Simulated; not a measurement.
**NiRh3: one candidate structure**

Aim: relax NiRh3 from this start, Li3N type (P6/mmm, No. 191), and see where it ends.

Computed with an electronic-structure code (DFT PBE, scalar-relativistic, plane waves, PAW, unless a step's input says otherwise).

## 1. The structure to begin with

The structure is hexagonal, space group P6/mmm (No. 191). Conventional cell: a = 3.808 Å, b = 3.808 Å, c = 4.019 Å, α = 90.00°, β = 90.00°, γ = 120.00°. Around Ni (site symmetry 6/mmm) lie 8 Rh at 2.01 to 2.20 Å. Rh (site symmetry 6/mmm) is surrounded by 2 Ni at 2.01 Å. Rh (site symmetry -6m2) is surrounded by 3 Rh at 2.20 Å and 3 Ni at 2.20 Å.

Coordinates:

```
Ni Rh
1.0
     3.80811    0.00000    0.00000
    -1.90405    3.29792    0.00000
     0.00000    0.00000    4.01906
Ni Rh
1 3
Direct
  0.00000 0.00000 0.00000
  0.00000 0.00000 0.50000
  0.33333 0.66667 0.00000
  0.66667 0.33333 0.00000
```

## 2. Probe: one point at the start

The input, input.yaml:

```yaml
crystal:
  lattice:
    - [3.8081063617, 0.0, 0.0]
    - [-1.9040531809, 3.2979168496, 0.0]
    - [0.0, 0.0, 4.0190610935]
  atoms:
    - { symbol: Ni, position: [0.0, 0.0, 0.0], spin: 2.0 }
    - { symbol: Rh, position: [0.0, 0.0, 0.5] }
    - { symbol: Rh, position: [0.3333333333, 0.6666666667, 0.0] }
    - { symbol: Rh, position: [0.6666666667, 0.3333333333, 0.0] }
basis:
  ecutwfc: 420
kpoints:
  mp_grid: { grid: [6, 6, 4] }
hamiltonian:
  xc: pbe
scf:
  occupations: { method: gaussian, width: 0.1 }
  lower_state_search: "off"
output:
  forces: true
  stress: true
  eigenvalues: true
  populations: true
magnetization:
  spin_polarized: true
```

Started as:

```bash
$ dft run input.yaml --threads 1 --pin off --max-ram 2560MiB --backend cpu --events-out ev --progress --plain --runs-dir out
```

The program printed, cut to the lines that bear on the results:

```text
[...]
SCF converged after 17 iterations
Magnetization: 1.8780 μB (35.4390 up, 33.5610 down)
Absolute magnetization: 1.9174 μB (∫|ρ↑−ρ↓|, with the PAW one-centre terms)
Spin contamination: 0.0131 ħ² per cell (⟨S²⟩ above its minimum at these occupations)
Per-site moments (μB) at R_I (Å): [(0.3550646275985083, 0.8289313505343752), (0.40334319718705586, 0.8289313505343752), (0.45950797643640523, 0.906927133632483), (0.459507976436405, 0.906927133632483)]
Free energy (F): -25037.813742 eV
[...]
E sigma→0 (E₀):  -25037.801781 eV
Entropy (-TS):   -0.023922 eV (-5.980 meV/atom)
Fermi energy:    22.483917 eV
[...]
--- Forces (eV/Å), atoms counted from 1 ---
  atom   1  Ni    -0.00000000    -0.00000000     0.00000000
  atom   2  Rh    -0.00000000     0.00000000     0.00000000
  atom   3  Rh    -0.00000000    -0.00000000     0.00000000
  atom   4  Rh     0.00000000     0.00000000     0.00000000
[...]
--- Stress (GPa, compression-positive) ---
      139.190606      -0.000000       0.000000
       -0.000000     139.190606       0.000000
        0.000000       0.000000      86.274587
  P = ⅓ Tr σ = 121.5519 GPa (1215.519 kbar)
--- Band table (eV; the first three rows and the last of 42) ---
[...]
--- Löwdin populations: 4 sites ---
  site symbol       q [e]    m [muB]
     0     Ni     17.6794     0.3311
     1     Rh     17.0105     0.5146
     2     Rh     16.9629     0.5250
     3     Rh     16.9629     0.5250
  spilling = 0.005570 (of n_electrons = 69.000000)
```

It took 4.5 s on 1 thread of Intel Xeon 6975P-C (Granite Rapids), shared host; peak memory 0.4 GiB.

Per atom:

```
atom  moment in the atom's sphere (μB)  Löwdin electrons
 Ni1                              0.36             17.68
 Rh2                              0.40             17.01
 Rh3                              0.46             16.96
 Rh4                              0.46             16.96
```

The Löwdin counts miss 0.38 of the 69 electrons, which the atomic orbitals do not span, so they are no charges.

Read-out: pressure 121.6 GPa, largest force 0.00 eV/Å, gap on this mesh none (metal). With stress or forces this large, a rough relaxation on a coarse mesh goes ahead of the careful one.

## 3. Coarse relaxation

The input, input.yaml:

```yaml
crystal:
  lattice:
    - [3.8081063617, 0.0, 0.0]
    - [-1.9040531809, 3.2979168496, 0.0]
    - [0.0, 0.0, 4.0190610935]
  atoms:
    - { symbol: Ni, position: [0.0, 0.0, 0.0], spin: 0.39 }
    - { symbol: Rh, position: [0.0, 0.0, 0.5], spin: 0.44 }
    - { symbol: Rh, position: [0.3333333333, 0.6666666667, 0.0], spin: 0.51 }
    - { symbol: Rh, position: [0.6666666667, 0.3333333333, 0.0], spin: 0.51 }
basis:
  ecutwfc: 420
kpoints:
  mp_grid: { grid: [6, 6, 4] }
hamiltonian:
  xc: pbe
scf:
  occupations: { method: gaussian, width: 0.1 }
  lower_state_search: "off"
output:
  forces: true
  stress: true
  eigenvalues: true
  populations: true
magnetization:
  spin_polarized: true
relax:
  adjacent_minimum: "off"
  f_tol: 0.04
  max_steps: 70
  cell: { stress_tol: 0.4 }
```

Started as:

```bash
$ dft run input.yaml --threads 1 --pin off --max-ram 2560MiB --backend cpu --events-out ev --progress --plain --runs-dir out
```

The program printed:

```text
Warning: RAYON_NUM_THREADS=1 ignored (pool sized by the plan → 1); use --threads N
Engine: dft, x86_64-unknown-linux-gnu
Pseudopotentials: kind: paw
Pseudopotential: Ni, paw, valence charge 18, recommended cutoff 420 eV (normal), Ni.paw
Pseudopotential: Rh, paw, valence charge 17, recommended cutoff 420 eV (normal), Rh.paw
Functional definition: PBE
  parameter kappa = 0.804
  parameter beta = 0.06672455060314922
  exchange = pbe_x(kappa = kappa, mu = beta*pi^2/3)
  correlation = pbe_c(beta = beta)
Crystal: 4 atoms, lattice volume = 50.475 Å³
Basis set: ecut = 420 eV, 985 PW (Γ), exchange–correlation on 54×54×54 points (8 copies of the dense FFT grid, shifted against one another)
Bands: 43, of which v1, the nominal top of the filled ones, is band 35 counted from 1 (34 counted from 0)
Symmetry: 24 space group operations
Space group: P6/mmm (ITA 191), of the structure as read, at distance tolerance 3.7e-5 Å
Magnetic group: BNS 191.233 (UNI 1463), of the structure as read, at distance tolerance 3.7e-5 Å
k-points: 21 of 144
Non-local potential: Ni, projectors of the file, l = 0: 3, l = 1: 2, l = 2: 3, l = 3: 1
Non-local potential: Rh, projectors of the file, l = 0: 3, l = 1: 2, l = 2: 2, l = 3: 1
PAW form: soft (Blöchl's): semilocal exchange-correlation on the pseudo side does not see the compensation charge
PAW one-centre angular grid: Ni, 590 points (default); XC on 64 Gauss nodes
PAW one-centre angular grid: Rh, 590 points (default); XC on 64 Gauss nodes
Initial density: superposition of atomic densities (chi_scale 0.1, normalization cell)
Starting moments: Σ|m| = 1.85 μB on 4 of 4 sites
Initial wavefunctions: pseudopotential atomic-orbital guess
Functional: x = pbe(κ = 0.804, μ = 0.2195149727645171), c = pbe(β = 0.06672455060314922)
SCF iter   1: F=—  HF=-25041.743548 eV  |F-HF|=—  |Δ(HF+E_count)|=         —  Δρ=1.28e-1 (↑1.08e-1 ↓1.28e-1)  dr2=2.75e1  dr2_m=3.46e-1  M=0.787 μB ∫|m|=0.798 μB  β_m=0.30  ethr=3.10e-3  ⟨swp⟩=6.0  Hψ=6793  notcnv=0  defer=4
preconditioner: auto → Kerker (q_TF=auto, 2.874 Å⁻¹)  [metal: Δε(μ)=0.012 eV  Ē_g=9.709 eV  σ=0.100 eV  W_gap=0.07  n_scr=20 (ndim 8)  ℏωp=31.8 eV  f_vac=0.000  D(μ)=6.17/eV (n_scr^D=84)]
spin=Collinear: Kerker preconditioning applied to the charge; magnetization (m = ρ↑ − ρ↓) channel mixes plain (no charge-response kernel on spin).
SCF iter   2: F=—  HF=-25038.904591 eV  |F-HF|=—  |Δ(HF+E_count)|=    2.84e0  Δρ=8.56e-2 (↑8.56e-2 ↓6.70e-2)  dr2=7.00e0  dr2_m=1.22e-1  M=0.878 μB ∫|m|=0.890 μB  β_m=0.30  ethr=3.10e-3  ⟨swp⟩=3.5  Hψ=4224  notcnv=0  defer=79
SCF iter   3: F=—  HF=-25038.344998 eV  |F-HF|=—  |Δ(HF+E_count)|=   5.60e-1  Δρ=5.04e-2 (↑4.26e-2 ↓5.04e-2)  dr2=5.39e0  dr2_m=6.74e-2  M=0.895 μB ∫|m|=0.912 μB  β_m=0.30  ethr=3.10e-3  ⟨swp⟩=2.1  Hψ=3703  notcnv=0  defer=84
SCF iter   4: F=—  HF=-25037.876588 eV  |F-HF|=—  |Δ(HF+E_count)|=   4.68e-1  Δρ=3.48e-2 (↑3.48e-2 ↓3.32e-2)  dr2=1.59e0  dr2_m=2.30e-2  M=1.092 μB ∫|m|=1.101 μB  β_m=0.30  ethr=3.10e-3  ⟨swp⟩=2.3  Hψ=2702  notcnv=0  defer=85
SCF iter   5: F=—  HF=-25037.787312 eV  |F-HF|=—  |Δ(HF+E_count)|=   8.93e-2  Δρ=1.69e-2 (↑1.48e-2 ↓1.69e-2)  dr2=1.34e-1  dr2_m=7.51e-2  M=1.458 μB ∫|m|=1.464 μB  β_m=1.00  ethr=2.30e-3  ⟨swp⟩=2.0  Hψ=2339  notcnv=0  defer=77
SCF iter   6: F=—  HF=-25037.805841 eV  |F-HF|=—  |Δ(HF+E_count)|=   1.85e-2  Δρ=1.50e-2 (↑1.43e-2 ↓1.50e-2)  dr2=3.72e-1  dr2_m=6.52e-3  M=1.580 μB ∫|m|=1.601 μB  β_m=1.00  ethr=1.95e-4  ⟨swp⟩=2.0  Hψ=3291  notcnv=0  defer=77
SCF iter   7: F=—  HF=-25037.799927 eV  |F-HF|=—  |Δ(HF+E_count)|=   5.91e-3  Δρ=1.41e-2 (↑7.34e-3 ↓1.41e-2)  dr2=1.70e-1  dr2_m=1.07e-2  M=1.684 μB ∫|m|=1.712 μB  β_m=0.30  ethr=1.95e-4  ⟨swp⟩=2.2  Hψ=2764  notcnv=0  defer=77
Mixer restart at iter 7: flushing history
spin-set hold released at iteration 7 (site moments contracting): the magnetisation degrees of freedom join the quasi-Newton model from the next iteration; the mixer history was flushed
SCF iter   8: F=—  HF=-25037.808749 eV  |F-HF|=—  |Δ(HF+E_count)|=   8.82e-3  Δρ=1.15e-2 (↑1.15e-2 ↓8.00e-3)  dr2=1.13e-1  dr2_m=6.31e-3  M=1.740 μB ∫|m|=1.768 μB  β_m=0.26  ethr=1.95e-4  ⟨swp⟩=2.0  Hψ=2889  notcnv=0  defer=78
SCF iter   9: F=—  HF=-25037.802417 eV  |F-HF|=—  |Δ(HF+E_count)|=   6.33e-3  Δρ=5.21e-3 (↑3.87e-3 ↓5.21e-3)  dr2=5.75e-3  dr2_m=7.62e-3  M=1.746 μB ∫|m|=1.777 μB  β_m=0.16  ethr=1.64e-4  ⟨swp⟩=2.0  Hψ=2195  notcnv=0  defer=78
SCF iter  10: F=—  HF=-25037.808493 eV  |F-HF|=—  |Δ(HF+E_count)|=   6.08e-3  Δρ=3.40e-3 (↑3.40e-3 ↓3.38e-3)  dr2=2.54e-3  dr2_m=4.40e-3  M=1.783 μB ∫|m|=1.815 μB  β_m=0.25  ethr=8.33e-6  ⟨swp⟩=1.5  Hψ=1833  notcnv=0  defer=78
SCF iter  11: F=—  HF=-25037.813325 eV  |F-HF|=—  |Δ(HF+E_count)|=   4.83e-3  Δρ=1.43e-3 (↑1.43e-3 ↓1.22e-3)  dr2=3.95e-4  dr2_m=7.21e-4  M=1.833 μB ∫|m|=1.870 μB  β_m=0.36  ethr=3.68e-6  ⟨swp⟩=2.1  Hψ=2856  notcnv=0  defer=78
SCF iter  12: F=—  HF=-25037.813857 eV  |F-HF|=—  |Δ(HF+E_count)|=   5.32e-4  Δρ=5.61e-4 (↑5.61e-4 ↓4.13e-4)  dr2=1.10e-4  dr2_m=8.24e-5  M=1.861 μB ∫|m|=1.900 μB  β_m=0.68  ethr=5.73e-7  ⟨swp⟩=2.0  Hψ=3000  notcnv=0  defer=78
SCF iter  13: F=—  HF=-25037.813904 eV  |F-HF|=—  |Δ(HF+E_count)|=   4.70e-5  Δρ=2.26e-4 (↑2.26e-4 ↓1.22e-4)  dr2=2.96e-5  dr2_m=6.99e-6  M=1.875 μB ∫|m|=1.915 μB  β_m=0.84  ethr=1.59e-7  ⟨swp⟩=2.0  Hψ=2436  notcnv=0  defer=78
SCF iter  14: F=—  HF=-25037.813742 eV  |F-HF|=—  |Δ(HF+E_count)|=   1.62e-4  Δρ=1.09e-4 (↑6.30e-5 ↓1.09e-4)  dr2=5.88e-6  dr2_m=2.60e-6  M=1.878 μB ∫|m|=1.918 μB  β_m=0.92  ethr=4.29e-8  ⟨swp⟩=2.0  Hψ=2287  notcnv=0  defer=78
SCF iter  15: F=—  HF=-25037.813742 eV  |F-HF|=—  |Δ(HF+E_count)|=   4.52e-7  Δρ=4.45e-5 (↑2.04e-5 ↓4.45e-5)  dr2=1.24e-6  dr2_m=2.31e-7  M=1.878 μB ∫|m|=1.918 μB  β_m=0.96  ethr=8.52e-9  ⟨swp⟩=2.1  Hψ=2143  notcnv=0  defer=78
SCF iter  16: F=—  HF=-25037.813742 eV  |F-HF|=—  |Δ(HF+E_count)|=   2.08e-8  Δρ=2.14e-5 (↑1.88e-5 ↓2.14e-5)  dr2=6.25e-7  dr2_m=2.47e-9  M=1.878 μB ∫|m|=1.918 μB  β_m=0.88  ethr=1.80e-9  ⟨swp⟩=1.2  Hψ=1770  notcnv=0  defer=78
iter 17 did not close the SCF: its close was put off for a magnetic moment that had not settled (scf_convergence_deferred on its scf_iter line)
SCF iter  17: F=-25037.813742 eV  HF=-25037.813742 eV  |F-HF|=5.81e-8  |Δ(HF+E_count)|=   5.02e-8  Δρ=1.02e-5 (↑4.76e-6 ↓1.02e-5)  dr2=7.16e-8  dr2_m=6.10e-9  M=1.878 μB ∫|m|=1.918 μB  β_m=0.94  ethr=1.45e-10  ⟨swp⟩=9.5  Hψ=7988  notcnv=0
SCF iter  18: F=-25037.813742 eV  HF=-25037.813742 eV  |F-HF|=3.44e-9  |Δ(HF+E_count)|=   2.80e-9  Δρ=2.68e-6 (↑2.04e-6 ↓2.68e-6)  dr2=5.12e-9  dr2_m=9.15e-10  M=1.878 μB ∫|m|=1.918 μB  ethr=1.04e-10  ⟨swp⟩=2.2  Hψ=5113  notcnv=0
SCF 1 converged in 18 iterations: F = -25037.813742 eV  dr2 = 5.12e-9
relax step   1: F+E_penalty+E_count = -25037.81374193 eV  Δ(F+E_penalty+E_count) = +0.000e0 eV  max|allowed force component| = 6.476e-17 eV/Å  Δτ_max = 0.0000 Å  P = +121.552 GPa  Ω = 50.475 Å³  (18 SCF iters, dr2 threshold 1.00e-7 eV, accepted)
[... from here on, the SCF cycles and remarks between the steps are left out ...]
relax step   2: F+E_penalty+E_count = -25041.71864211 eV  Δ(F+E_penalty+E_count) = -3.905e0 eV  max|allowed force component| = 7.401e-17 eV/Å  Δτ_max = 0.0000 Å  P = +55.773 GPa  Ω = 57.712 Å³  energy of the carried Pulay correction = -8.934e-3 eV  (15 SCF iters, dr2 threshold 4.00e-7 eV, accepted)
relax step   3: F+E_penalty+E_count = -25043.45545658 eV  Δ(F+E_penalty+E_count) = -1.737e0 eV  max|allowed force component| = 4.163e-17 eV/Å  Δτ_max = 0.0000 Å  P = +17.259 GPa  Ω = 65.749 Å³  energy of the carried Pulay correction = -1.758e-2 eV  (13 SCF iters, dr2 threshold 4.00e-7 eV, accepted)
relax step   4: F+E_penalty+E_count = -25043.68502997 eV  Δ(F+E_penalty+E_count) = -2.296e-1 eV  max|allowed force component| = 7.806e-17 eV/Å  Δτ_max = 0.0000 Å  P = -5.605 GPa  Ω = 73.382 Å³  energy of the carried Pulay correction = -2.470e-2 eV  (12 SCF iters, dr2 threshold 4.00e-7 eV, accepted)
relax step   5: F+E_penalty+E_count = -25043.74089494 eV  Δ(F+E_penalty+E_count) = -5.586e-2 eV  max|allowed force component| = 2.776e-17 eV/Å  Δτ_max = 0.0000 Å  P = +0.088 GPa  Ω = 71.329 Å³  energy of the carried Pulay correction = -2.291e-2 eV  (11 SCF iters, dr2 threshold 4.00e-7 eV, accepted)
relax step   6: F+E_penalty+E_count = -25043.74136159 eV  Δ(F+E_penalty+E_count) = -4.667e-4 eV  max|allowed force component| = 4.048e-17 eV/Å  Δτ_max = 0.0000 Å  P = +0.008 GPa  Ω = 71.322 Å³  energy of the carried Pulay correction = -2.290e-2 eV  (7 SCF iters, dr2 threshold 4.00e-7 eV, accepted)
relax step   7: F+E_penalty+E_count = -25043.88194324 eV  Δ(F+E_penalty+E_count) = -1.406e-1 eV  max|allowed force component| = 6.245e-17 eV/Å  Δτ_max = 0.0000 Å  P = +3.633 GPa  Ω = 71.322 Å³  stress off target by 3.80e0 GPa  SCF on the basis re-selected at this cell (its energy is not comparable with the rows above)  (15 SCF iters)
relax step   8: F+E_penalty+E_count = -25043.90084695 eV  Δ(F+E_penalty+E_count) = -1.890e-2 eV  max|allowed force component| = 6.592e-17 eV/Å  Δτ_max = 0.0000 Å  P = +0.898 GPa  Ω = 72.742 Å³  energy of the carried Pulay correction = -8.326e-4 eV  (9 SCF iters, dr2 threshold 4.00e-7 eV, accepted)
relax step   9: F+E_penalty+E_count = -25043.90195165 eV  Δ(F+E_penalty+E_count) = -1.105e-3 eV  max|allowed force component| = 5.782e-17 eV/Å  Δτ_max = 0.0000 Å  P = +0.094 GPa  Ω = 73.205 Å³  energy of the carried Pulay correction = -1.141e-3 eV  (9 SCF iters, dr2 threshold 4.00e-7 eV, accepted)
relax step  10: F+E_penalty+E_count = -25043.90286331 eV  Δ(F+E_penalty+E_count) = -9.117e-4 eV  max|allowed force component| = 3.816e-17 eV/Å  Δτ_max = 0.0000 Å  P = +0.062 GPa  Ω = 73.205 Å³  stress off target by 7.38e-2 GPa  SCF on the basis re-selected at this cell (its energy is not comparable with the rows above)  (9 SCF iters)
basis re-selected at this cell: Δ(F+E_penalty+E_count) = -9.117e-4 eV, ΔP = -0.032 GPa vs the last step (what re-selecting the basis moved, of the pressure what is left beyond the Pulay correction that the steps carried, after the strain that the cell walked since its last selection, with what the two solves' SCF thresholds leave and, on support functions, any second-order correction that the steps lacked; it is no measure of the basis error at this ecutwfc). The dense FFT grid was sized anew with the basis: this SCF ran on 30×30×32 points, the steps before it on 30×30×30, so part of this shift can come from that change (see relax.cell in the input reference). This SCF's stress stands 7.38e-2 GPa from its target on what of the cell is left free (relax.cell.stress_tol is 4.00e-1 GPa) and its largest allowed force component is 3.82e-17 eV/Å (relax.f_tol is 4.00e-2 eV/Å): within both
SCF converged after 9 iterations
Magnetization: 3.8577 μB (36.4288 up, 32.5712 down)
Absolute magnetization: 3.9685 μB (∫|ρ↑−ρ↓|, with the PAW one-centre terms)
Spin contamination: 0.0231 ħ² per cell (⟨S²⟩ above its minimum at these occupations)
Per-site moments (μB) at R_I (Å): [(0.7911190135412643, 0.9287722232407369), (1.1043176454575672, 0.9287722232407369), (0.8409674885789631, 1.0318362285019556), (0.8409674885789631, 1.0318362285019556)]
Free energy (F): -25043.902863 eV
Harris-Foulkes:  -25043.902863 eV  (|F-HF|=2.04e-10)
Internal energy: -25043.878082 eV  (E = F + TS)
E sigma→0 (E₀):  -25043.890472 eV
Entropy (-TS):   -0.024782 eV (-6.195 meV/atom)
Fermi energy:    13.696048 eV
--- Per-component energies (eV) ---
  E_band       = -1030.971513
  E_kinetic    = 1997.509049
  E_local      = -11757.146034  (includes V_loc(G=0)·N_el)
  E_nonlocal   = 1707.064944
  E_hartree    = 4649.776636
  E_xc         = -744.628325
  E_vxc        = -936.844169  (∫ρ·V_xc dr)
  E_paw        = -12392.627147  (= ΣΔE_a)
  E_vpaw       = -1341.110817  (= ΣTr[D̂ρ^β])
  E_aug_tail   = 0.003227  (compensation charges beyond the density's cutoff)
  E_ewald      = -8503.830432
  E_smearing   = -0.024782  (= −TS)
  E_closure    = -0.000000  (closes the sum)
  Σ components = -25043.902863   (vs F -25043.902863, Δ=0.00e0)
--- Forces (eV/Å), atoms counted from 1 ---
  atom   1  Ni     0.00000000     0.00000000     0.00000000
  atom   2  Rh     0.00000000    -0.00000000     0.00000000
  atom   3  Rh     0.00000000    -0.00000000     0.00000000
  atom   4  Rh     0.00000000     0.00000000    -0.00000000
  max |Σ_I F_I| component: 9.25e-18 eV/Å
--- Stress (GPa, compression-positive) ---
        0.073804       0.000000      -0.000000
       -0.000000       0.073804       0.000000
       -0.000000       0.000000       0.037172
  P = ⅓ Tr σ = 0.0616 GPa (0.616 kbar)
--- Band table (eV; the first three rows and the last of 42) ---
  k-point 0 ↑: bands = ["-90.3244", "-64.9837", "-64.8466", "-64.6342", "-50.9768", "-50.5833", "-50.5833", "-33.1769", "-33.1769", "-33.0750", "-32.6968", "-32.6636", "-32.6636", "-32.5762", "-32.3081", "-32.3081", "6.8377", "8.8693", "9.6120", "9.6120", "10.1503", "10.4803", "10.4803", "10.8545", "10.8545", "10.9123", "10.9123", "11.1181", "11.1181", "12.4130", "12.4130", "12.8103", "13.1598", "13.1598", "13.2434", "13.2434", "13.8073", "15.3310", "20.3202", "20.9548", "20.9548", "22.2392", "22.2392"]
[... 3 lines left out ...]
--- Relaxed structure (8 steps of the walk, 8 accepted, 2 SCFs on fresh bases) ---
  F+E_penalty+E_count = -25043.90286331 eV   max|allowed force component| = 3.816e-17 eV/Å   (the final SCF, on the basis selected at the relaxed cell)
  cell:  # Å, volume = 73.2050 Å³
    - [4.33258854025609, 3.284346901101343e-11, 0.0]
    - [-2.1662942701564885, 3.752131739990691, 0.0]
    - [0.0, 0.0, 4.5031380520763005]
  atoms:
    - { symbol: Ni, position: [-8.559164543756024e-35, 9.85472626944345e-35, 0.0] }
    - { symbol: Rh, position: [-1.662388162819381e-34, -1.3017971738403029e-34, 0.5] }
    - { symbol: Rh, position: [0.3333333333333333, 0.6666666666666667, 0.0] }
    - { symbol: Rh, position: [0.6666666666666667, 0.3333333333333333, 0.0] }
--- Löwdin populations: 4 sites ---
  site symbol       q [e]    m [muB]
     0     Ni     17.6863     0.7704
     1     Rh     16.9220     1.2892
     2     Rh     17.0004     0.9223
     3     Rh     17.0004     0.9223
  spilling = 0.005665 (of n_electrons = 69.000000)
```

Wall time 37 s (1 thread of Intel Xeon 6975P-C (Granite Rapids), shared host); peak memory 0.46 GiB.

Step by step:

| step | E - E(step 1) (eV/cell) | largest force component (eV/Å) | pressure (GPa) | volume (Å³) |
| --- | --- | --- | --- | --- |
| 1 | 0.0000 | 0.0000 | 121.55 | 50.47 |
| 2 | -3.9049 | 0.0000 | 55.77 | 57.71 |
| 3 | -5.6417 | 0.0000 | 17.26 | 65.75 |
| 4 | -5.8713 | 0.0000 | -5.61 | 73.38 |
| 5 | -5.9272 | 0.0000 | 0.09 | 71.33 |
| 6 | -5.9276 | 0.0000 | 0.01 | 71.32 |
| 7 | -6.0682 | 0.0000 | 3.63 | 71.32 |
| 8 | -6.0871 | 0.0000 | 0.90 | 72.74 |
| 9 | -6.0882 | 0.0000 | 0.09 | 73.21 |
| 10 | -6.0891 | 0.0000 | 0.06 | 73.21 |

Step 1 is the start. Steps 7, 10 each repeat the geometry before them on a plane-wave basis chosen anew, so the energy can jump there without any move.

|  | before | after | change |
| --- | --- | --- | --- |
| a (Å) | 3.808 | 4.333 | +13.8 % |
| b (Å) | 3.808 | 4.333 | +13.8 % |
| c (Å) | 4.019 | 4.503 | +12.0 % |
| volume (Å³/atom) | 12.62 | 18.30 | +45.0 % |
| shortest distance (Å) | 2.010 | 2.252 | +12.0 % |
| space group (0.01 Å) | P6/mmm | P6/mmm | same |

Forces and stress were held to the start's 24 operations: a distortion of lower symmetry was not tested.

Site by site:

```
atom  moment in the atom's sphere (μB)  Löwdin electrons
 Ni1                              0.79             17.69
 Rh2                              1.10             16.92
 Rh3                              0.84             17.00
 Rh4                              0.84             17.00
```

The Löwdin counts miss 0.39 of the 69 electrons, which the atomic orbitals do not span, so they are no charges.

(Continued in part 2 of 2.)
